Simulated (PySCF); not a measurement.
# One shape, several levels: doublet [Si4]+

Wanted: a comparison of 6 runs (U-revPBE/aug-cc-pVDZ, UBLYP/aug-cc-pVDZ, UPBE/aug-cc-pVDZ, USVWN5/aug-cc-pVDZ, UTPSS/aug-cc-pVDZ, UCCSD(T)/aug-cc-pVDZ) of doublet [Si4]+. Input form: a Python script.

The calculation is run with PySCF 2.14.0.

## 1. The structure to begin with

[Si4]+ has 4 atoms, charge +1, and is taken as a doublet. SMILES of the parent species: `[Si]1[Si][Si][Si]1`. Geometry: relaxed at GFN2-xTB. That shape belongs to the parent species and isn't relaxed for this state.

Bond lengths: Si1–Si2 2.291 Å, Si2–Si3 2.291 Å, Si1–Si4 2.292 Å, Si3–Si4 2.291 Å. Angles: Si1–Si2–Si3 112.3°, Si2–Si1–Si4 67.7°, Si2–Si3–Si4 67.7°, Si1–Si4–Si3 112.3°. A long bond or contact: Si2–Si4 2.552 Å.

## 2. The energy at U-revPBE/aug-cc-pVDZ (run 1)

mol.xyz

```xyz
4

Si     1.034120    -0.476140     1.525080
Si    -0.921360     0.442170     0.763360
Si    -1.025220     0.495440    -1.524760
Si     0.912460    -0.461460    -0.763680
```

job.py

```python
from pyscf import gto, dft

mol = gto.M(
    atom='mol.xyz',
    max_memory=1860,
    charge=1,
    basis='aug-cc-pvdz',
    verbose=4,
    spin=1,
)

mf = dft.UKS(mol, xc='revpbe')
mf.grids.level = 5
mf.conv_tol = 1e-10
mf.kernel()
if not mf.converged:
    mf = mf.newton().run(mf.mo_coeff, mf.mo_occ)

etot = mf.e_tot
print('E(%s) = %.9f' % ('REVPBE', etot))
```

The run is started by

```sh
$ OMP_NUM_THREADS=1 python job.py
```

Standard output:

```text
PySCF version 2.14.0

[... 55 lines left out ...]
WARN: HOMO -0.203616054361876 >= LUMO -0.203616054361877
[... 50 lines left out ...]
converged SCF energy = -1157.39292896358  <S^2> = 0.75688949  2S+1 = 2.0068777
E(REVPBE) = -1157.392928964
```

It took 32 s on 1 thread of Arm Neoverse V2, shared host; peak memory 0.58 GiB.

## 3. A single-point energy at UBLYP/aug-cc-pVDZ (run 2)

run.py

```python
from pyscf import gto, dft

molecule = gto.M(
    atom='''
Si       1.034120      -0.476140       1.525080
Si      -0.921360       0.442170       0.763360
Si      -1.025220       0.495440      -1.524760
Si       0.912460      -0.461460      -0.763680
''',
    charge=1,
    max_memory=1860,
    spin=1,
    basis='aug-cc-pvdz',
    verbose=3,
)

mf = dft.UKS(molecule, xc='blyp')
mf.grids.level = 5
mf.conv_tol = 1e-10
mf.kernel()
if not mf.converged:
    mf = mf.newton().run(mf.mo_coeff, mf.mo_occ)

e_tot = mf.e_tot
print('E = %.10f Eh' % e_tot)
```

The run is started by

```sh
$ OMP_NUM_THREADS=1 python run.py
```

Standard output:

```text
WARN: HOMO -0.19654991371582 >= LUMO -0.196549913715819

converged SCF energy = -1157.62277596196  <S^2> = 0.75474986  2S+1 = 2.0047442
E = -1157.6227759620 Eh
```

Wall time 32 s (1 thread of Arm Neoverse V2, shared host); peak memory 0.58 GiB.

## 4. A single-point energy at UPBE/aug-cc-pVDZ (run 3)

run.py

```python
from pyscf import gto, dft

molecule = gto.M(
    atom='Si 1.034120 -0.476140 1.525080; Si -0.921360 0.442170 0.763360; Si -1.025220 0.495440 -1.524760; Si 0.912460 -0.461460 -0.763680',
    basis='aug-cc-pvdz',
    max_memory=1860,
    spin=1,
    charge=1,
    verbose=3,
)

mf = dft.UKS(molecule, xc='pbe')
mf.grids.level = 5
mf.conv_tol = 1e-10
mf.kernel()
if not mf.converged:
    mf = mf.newton().run(mf.mo_coeff, mf.mo_occ)

e_final = mf.e_tot
print(f'total energy: {e_final:.8f} hartree')
```

The run is started by

```sh
$ OMP_NUM_THREADS=1 python run.py
```

Standard output:

```text
converged SCF energy = -1157.04224502299  <S^2> = 0.75623655  2S+1 = 2.0062269
total energy: -1157.04224502 hartree
```

Run time: 32 s. Hardware: 1 thread of Arm Neoverse V2, shared host; peak memory 0.58 GiB.

Runs 4 to 5 aren't shown in full; the table further down has their settings and results.

## 5. The energy at UCCSD(T)/aug-cc-pVDZ (run 6)

start.xyz

```xyz
4

Si     1.034120    -0.476140     1.525080
Si    -0.921360     0.442170     0.763360
Si    -1.025220     0.495440    -1.524760
Si     0.912460    -0.461460    -0.763680
```

job.py

```python
from pyscf import gto, cc

mol = gto.Mole()
mol.atom = 'start.xyz'
mol.max_memory = 1860
mol.basis = 'aug-cc-pvdz'
mol.charge = 1
mol.verbose = 4
mol.spin = 1
mol.build()

mf = mol.UHF()
mf.conv_tol = 1e-10
mf.kernel()
if not mf.converged:
    mf = mf.newton().run(mf.mo_coeff, mf.mo_occ)

mycc = cc.CCSD(mf, frozen=20)
mycc.kernel()
e_t = mycc.ccsd_t()
etot = mycc.e_tot + e_t
print('E(%s) = %.9f' % ('CCSD(T)', etot))
```

The run is started by

```sh
$ OMP_NUM_THREADS=1 python job.py
```

Standard output:

```text
PySCF version 2.14.0

[... 120 lines left out ...]
converged SCF energy = -1155.35937010471  <S^2> = 0.81674339  2S+1 = 2.0656654
[... 12 lines left out ...]
Init t2, MP2 energy = -0.356070069091348
[... 18 lines left out ...]
UCCSD converged
[... 2 lines left out ...]
E(CCSD(T)) = -1155.764459330
```

Run time: 2 min. Hardware: 1 thread of Arm Neoverse V2, shared host; peak memory 2.8 GiB.

## 6. Overview of the runs

| run | level | integration grid | frozen core orbitals | energy (Eh) | HOMO energy (eV) | LUMO energy (eV) | ⟨S²⟩ | wall time |
| --- | --- | --- | --- | --- | --- | --- | --- | --- |
| 1 | U-revPBE/aug-cc-pVDZ | 5 | – | -1157.392929 | -10.89 | -10.06 | 0.757 | 32 s |
| 2 | UBLYP/aug-cc-pVDZ | 5 | – | -1157.622776 | -10.70 | -9.98 | 0.755 | 32 s |
| 3 | UPBE/aug-cc-pVDZ | 5 | – | -1157.042245 | -10.92 | -10.12 | 0.756 | 32 s |
| 4 | USVWN5/aug-cc-pVDZ | 5 | – | -1153.033167 | -11.01 | -10.34 | 0.753 | 21 s |
| 5 | UTPSS/aug-cc-pVDZ | 5 | – | -1157.697030 | -10.97 | -10.05 | 0.759 | 71 s |
| 6 | UCCSD(T)/aug-cc-pVDZ | – | 20 | -1155.764459 | -13.29 | -6.43 | 0.817 | 2 min |

## 7. Results

| quantity | value |
| --- | --- |
| run 6: total energy | -1155.76446 Eh |
| run 6: HOMO energy (Hartree–Fock orbitals) (highest over α and β) | -13.29 eV |
| run 6: LUMO energy (Hartree–Fock orbitals) (lowest over α and β) | -6.43 eV |
| run 6: correlation energy (20 core orbitals frozen) | -405.1 mEh |
| run 6: (T) correction | -33.45 mEh |
| run 6: ⟨S²⟩ of the reference determinant | 0.817 |
| run 6: T1 diagnostic | 0.024 |

What this shows: Totals of different functionals can't be ranked against each other. All runs together took 5.1 min, the longest 2 min.
